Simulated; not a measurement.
# SnAs3 at fixed geometry

The system is SnAs3, a structure type of another compound, with these elements put in. Wanted, at the geometry given: gap or metal, charges, bonding, and the stress on the cell.

All numbers below are computed with an electronic-structure code (DFT, r2SCAN, no spin polarisation, plane waves, PAW).

## Step 1: Geometry

It takes space group C2/m (No. 12, monoclinic). The conventional cell has a = 11.499 Å, b = 6.598 Å, c = 6.785 Å, α = 90.00°, β = 125.69°, γ = 90.00°. As (site symmetry 2) is surrounded by 2 Sn at 2.21 Å. As (site symmetry m) has 1 Sn at 2.03 Å as nearest neighbours. As (site symmetry m) is surrounded by 1 Sn at 2.02 Å. Around Sn (site symmetry m) lie 4 As at 2.02 to 2.21 Å.

The coordinates stand in the input below.

It is a restart: the density comes from an earlier run on this cell.

## Step 2: The run

Input file input.yaml:

```yaml
crystal:
  lattice:
    - [0.0, 6.597664, 0.0]
    - [5.749737, -3.298832, 0.0]
    - [-1.791167, 3.298832, -5.51096]
  atoms:
    - { symbol: As, position: [0.7369, 0.0, 0.0] }
    - { symbol: As, position: [0.2631, 0.0, 0.0] }
    - { symbol: As, position: [0.30765, 0.1744, 0.5591] }
    - { symbol: As, position: [0.69235, 0.8256, 0.4409] }
    - { symbol: As, position: [0.17873, 0.55276, 0.1953] }
    - { symbol: As, position: [0.82127, 0.44724, 0.8047] }
    - { symbol: Sn, position: [0.34131, 0.91264, 0.23002] }
    - { symbol: Sn, position: [0.65869, 0.08736, 0.76998] }
  symmetry: { tolerance: 0.0003 }
kpoints:
  mp_grid: { grid: [5, 5, 5], shift: [0, 0, 0] }
  band_path:
    path:
      - [0.0, 0.0, 0.0]
      - [0.74950788, -0.37475394, 0.37475394]
      - [0.25049212, -0.62524606, 0.62524606]
      - [0.0, -0.5, 0.5]
      - [0.0, 0.0, 0.0]
      - [0.0, -0.5, 0.0]
      - [0.49718478, -0.74859239, 0.24859239]
      - [0.50281522, -0.25140761, -0.24859239]
      - [0.0, 0.0, -0.5]
      - [0.0, 0.0, 0.0]
      - [0.5, -0.5, 0.0]
    npoints: 7
magnetization:
  spin_polarized: false
scf:
  occupations: { method: fermi_dirac, width: 0.0677 }
  lower_state_search: "off"
  max_iter: 200
hamiltonian:
  pseudopotentials: { kind: paw }
  xc: r2scan
basis:
  ecutwfc: 500
  fft_grid_basis: typed
output:
  forces: true
  stress: true
  eigenvalues: true
  bader: true
  populations: true
  elf: true
  write_potential: true
  volumetric_format: npy
  dos:
    e_range: [-12, 8]
    de: 0.05
    projected: { site_lists: { As: [As], Sn: [Sn] } }
checkpoint:
  read: saved_state
```

Launch:

```bash
$ dft run input.yaml --threads 1 --pin off --max-ram 2560MiB --backend cpu --events-out ev --progress --plain --runs-dir out
```

The log of the run, shortened:

```text
Warning: RAYON_NUM_THREADS=1 ignored (pool sized by the plan → 1); use --threads N
[...]
Pseudopotentials: kind: paw
Pseudopotential: As, paw, valence charge 15, recommended cutoff 500 eV (meta_gga), As.paw
Pseudopotential: Sn, paw, valence charge 14, recommended cutoff 500 eV (meta_gga), Sn.paw
Functional definition: r2SCAN
[...]
Crystal: 8 atoms, lattice volume = 209.057 Å³
Basis set: ecut = 500 eV, 5263 PW (Γ), exchange–correlation on 200×200×200 points (64 copies of the dense FFT grid, shifted against one another)
Bands: 71, of which v1, the nominal top of the filled ones, is band 59 counted from 1 (58 counted from 0)
Symmetry: 4 space group operations
Space group: C2/m (ITA 12), of the structure as read, at distance tolerance 1.8e-3 Å
k-points: 39 of 125
[...]
SCF iter   1: F=-41240.736036 eV  HF=-41240.736431 eV  |F-HF|=3.95e-4  |Δ(HF+E_count)|=         —  Δρ=8.82e-4  dr2=2.51e-3  dr2_τ=8.68e-5  ethr=2.56e-6  ⟨swp⟩=3.2  Hψ=19288  notcnv=0
[...]
SCF iter   6: F=-41240.737287 eV  HF=-41240.737287 eV  |F-HF|=2.05e-8  |Δ(HF+E_count)|=   2.37e-7  Δρ=3.28e-6  dr2=2.77e-8  dr2_τ=1.29e-9  ethr=8.47e-11  ⟨swp⟩=15.1  Hψ=21138  notcnv=0
[...]
NSCF: frozen V_eff on 71 k-points
SCF converged after 6 iterations
Free energy (F): -41240.737287 eV
[...]
E sigma→0 (E₀):  -41240.687982 eV
Entropy (-TS):   -0.098609 eV (-12.326 meV/atom)
Fermi energy:    7.793371 eV
[...]
--- Forces (eV/Å), atoms counted from 1 ---
  atom   1  As     0.00000000    11.06082728    -0.00000000
  atom   2  As     0.00000000   -11.06082728     0.00000000
  atom   3  As     6.55997543     0.00000000   -12.61852656
  atom   4  As    -6.55997543    -0.00000000    12.61852656
  atom   5  As   -15.15961306    -0.00000000     1.10873761
  atom   6  As    15.15961306     0.00000000    -1.10873761
  atom   7  Sn     1.86625754    -0.00000000     1.84968152
  atom   8  Sn    -1.86625754     0.00000000    -1.84968152
[...]
--- Stress (GPa, compression-positive) ---
       58.804667       0.000000      -9.017301
        0.000000      24.018707      -0.000000
       -9.017303      -0.000000      48.519952
  P = ⅓ Tr σ = 43.7811 GPa (437.811 kbar)
--- Band table (eV; the first three rows and the last of 39) ---
[...]
--- Löwdin populations: 8 sites ---
  site symbol       q [e]
     0     As     15.0866
     1     As     15.0866
     2     As     15.1804
     3     As     15.1804
     4     As     15.0961
     5     As     15.0961
     6     Sn     13.3273
     7     Sn     13.3273
  spilling = 0.005248 (of n_electrons = 118.000000)
--- Bader charges: 8 sites ---
  site symbol  charge [e]  shift [e]
     0     As     -0.2565     0.0084
     1     As     -0.2564     0.0084
     2     As     -0.2371     0.0065
     3     As     -0.2371     0.0065
     4     As     -0.1352     0.0071
     5     As     -0.1352     0.0071
     6     Sn      0.6287     0.0220
     7     Sn      0.6287     0.0220
  estimated error of the sums over rays = 4.4e-4 e
```

Wall time 4.7 min (1 thread of Arm Neoverse V1, shared host); peak memory 1.4 GiB.

## Step 3: Forces on the atoms, stress on the cell

Sizes of the largest forces and where they point against the nearest neighbour:

```tsv
atom	force (eV/Å)	nearest	distance (Å)	direction
As5	15.200	Sn7	2.02	away from it
As6	15.200	Sn8	2.02	away from it
As3	14.222	Sn7	2.03	away from it
As4	14.222	Sn8	2.03	away from it
As1	11.061	Sn7	2.21	(others are as near)
As2	11.061	Sn7	2.21	(others are as near)
Sn7	2.628	As5	2.02	away from it
Sn8	2.628	As6	2.02	away from it
```

Diagonalising the stress gives 24.02, 43.28, 64.04 GPa, so P = 43.78 GPa (positive in compression).

## Step 4: The band path (bands.tsv)

Levels near the Fermi level at the path's corners (eV):

```tsv
point	band 58	band 59	band 60	band 61	band 62	band 63
Γ	0.01	0.10	0.50	1.21	1.22	1.64
C	-0.46	-0.33	0.00	0.38	0.44	0.53
C2	-0.46	-0.33	0.00	0.38	0.44	0.53
Y2	-0.65	-0.51	-0.36	0.53	0.65	0.92
Γ	0.01	0.10	0.50	1.21	1.22	1.64
M2	-0.29	-0.07	0.23	0.32	0.55	0.96
D	-0.56	-0.16	0.11	0.41	0.54	0.56
D2	-0.56	-0.16	0.11	0.41	0.54	0.56
A	-0.55	0.02	0.21	0.46	0.83	1.03
Γ	0.01	0.10	0.50	1.21	1.22	1.64
L2	-0.84	-0.29	-0.04	0.33	0.71	0.99
```

The same bands between the corners:

```
distance (1/Å)  band 60  band 61
          0.00     0.50     1.21
          0.31     0.45     0.81
          0.61     0.00     0.32
          0.95     0.35     0.43
          1.30     0.35     0.43
          1.57     0.07     0.26
          1.67    -0.10     0.40
          1.78    -0.36     0.53
          2.06     0.23     0.47
          2.35     0.68     1.12
          2.61     0.77     0.80
          2.86    -0.03     0.42
          3.09     0.24     0.32
          3.29     0.06     0.22
          3.50     0.11     0.41
          3.79    -0.01     0.31
          4.07     0.10     0.31
          4.31     0.33     0.36
          4.51     0.36     0.47
          4.73     0.29     0.41
          4.97     0.60     0.83
          5.22     0.50     1.21
          5.50     0.40     0.77
          5.79    -0.10     0.45
```

## Step 5: States by energy

Counts of states in windows (eV from the Fermi level; tetrahedra), total and projected:

```tsv
from	to	total	As s	As p	Sn p
-4.5	-4.0	1.85	0.31	1.20	0.26
-4.0	-3.5	1.77	0.29	1.16	0.24
-3.5	-3.0	1.73	0.17	1.24	0.27
-3.0	-2.5	2.30	0.21	1.72	0.32
-2.5	-2.0	2.23	0.20	1.72	0.25
-2.0	-1.5	1.34	0.08	1.15	0.07
-1.5	-1.0	2.10	0.09	1.87	0.08
-1.0	-0.5	2.98	0.10	2.71	0.08
-0.5	0.0	3.52	0.07	3.30	0.06
0.0	0.5	3.58	0.05	3.38	0.05
0.5	1.0	3.87	0.05	3.66	0.04
1.0	1.5	2.29	0.02	2.18	0.02
1.5	2.0	0.43	0.00	0.41	0.00
2.0	2.5	0.00	0.00	0.00	0.00
2.5	3.0	0.00	0.00	0.00	0.00
3.0	3.5	0.00	0.00	0.00	0.00
```

## Step 6: How the electrons are shared

Gathered by element (positive charge: electrons given up):

```tsv
element	atoms	Bader charge (e)	Bader volume (Å³)	Löwdin charge (e)
As	6	-0.26 to -0.14	25.5 to 31.5	-0.18 to -0.09
Sn	2	+0.63	16.3	+0.67
```

Löwdin charges rest on a small set of atomic orbitals that misses 0.5 % of the electrons, so they need not add up to the cell's charge and can differ from Bader's even in sign.

## Step 7: Fields in real space

Maps in the plane spanned by a and b at height 0.195 along c (axes of the input's cell), one cell: a runs left to right (20 points from zero), b bottom to top (20 points), 120° apart. These are the smooth PAW fields, not the true ones near the nuclei.

Valence density. Ten steps from '0' (0.02 e/Å³) to '9' (28.80 e/Å³), finer at the low end (step k begins (100^(k/10) - 1)/99 of the way up):
```
00111257753211000000
00012478742110000000
00012577521000000000
00012454210000000000
00012332110000000000
00123332100000000000
01235532100000000000
01379741000000000000
12699621000000000000
13787310000000000000
13553110000000000000
12221000000000000000
11110000000000000000
00000000000000000000
00000000000000000000
00000000000000000000
00001111000011110000
00011111111111110000
00111122222211110000
00111234543211100000
```

ELF. Ten even steps from '0' (0.00) to '9' (0.78):
```
25676310013576531111
13453200023543212321
11333100133311135531
01333212333101467641
01455555541013677631
13788888741014676520
36776677731024554210
68732378720012332102
88523488610011110015
98434898400000000038
99889995100000000159
99999951000000000148
99997311000000001136
56531122100000122113
11113554210012455311
00157775311135677520
02688875433357888620
15888875434578888510
26888864334688886310
36778632123587763111
```

Atoms within 0.2 Å of the plane, in fractions of a and b: As at (0.18, 0.55), Sn at (0.34, 0.91).

Scans along the contacts give these minima of the density:

```tsv
contact	length (Å)	minimum at (fraction)	density (e/Å³)	ELF
As5–Sn7	2.016	0.50	1.090	0.53
```

## Step 8: What came out

```
                                                 quantity                          value
                                            largest force              15.200 eV/Å on As
                                                 pressure                       43.8 GPa
                                                character                          metal
density of states, mean within 0.25 eV of the Fermi level            6.9 per eV per cell
                                            Bader charges  As -0.26 to -0.14, Sn +0.63 e
```

**Reading.** The cell is metallic; within 0.25 eV of the Fermi level the density of states averages 6.9 per eV per cell, mostly As p (94 %). Forces reach 15.2 eV/Å, so the geometry is far from rest and the levels are not those of the relaxed cell. By Bader's partition Sn gives up most (+0.63 e) and As takes most (-0.21 e). At 43.8 GPa the cell is compressed and would expand, and unequal principal stresses would change its shape. With forces up to 15.20 eV/Å (on As), a relaxation would move the atoms. The geometry is far from any minimum; its shortest contact is 2.02 Å.

Keep in mind: atoms or cell far from equilibrium.
